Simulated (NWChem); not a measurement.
Species: C₃H₅N₂ cation; SMILES c1c[nH+]c[nH]1

```xyz
10

C     -0.6820     0.0000    -0.9741
C      0.6820     0.0000    -0.9741
N      1.0700     0.0000     0.3438
C      0.0000     0.0000     1.1335
N     -1.0700     0.0000     0.3438
H     -1.3935     0.0000    -1.7963
H      1.3935     0.0000    -1.7963
H      2.0316     0.0000     0.6773
H      0.0000     0.0000     2.2223
H     -2.0316     0.0000     0.6773
```
Atoms are numbered in this order, from 1.

All runs: NWChem. Geometry: optimised at PBE0/def2-SVP. Level: PBE/def2-SVP with COSMO at NWChem's default radii, gas-phase geometry; rows give the dielectric constant. Reactions with the solvent are ignored.

| dielectric constant | electrostatic solvation energy (kcal/mol) |
|---|---|
| 1.5 | (withheld) |
| 2.0 | -31.0 |
| 11.7 | -56.9 |
| 25.0 | -59.8 |
| 37.5 | -60.6 |

Q: What belongs in the gaps?

A: 
- 1.5, electrostatic solvation energy (kcal/mol): -20.7
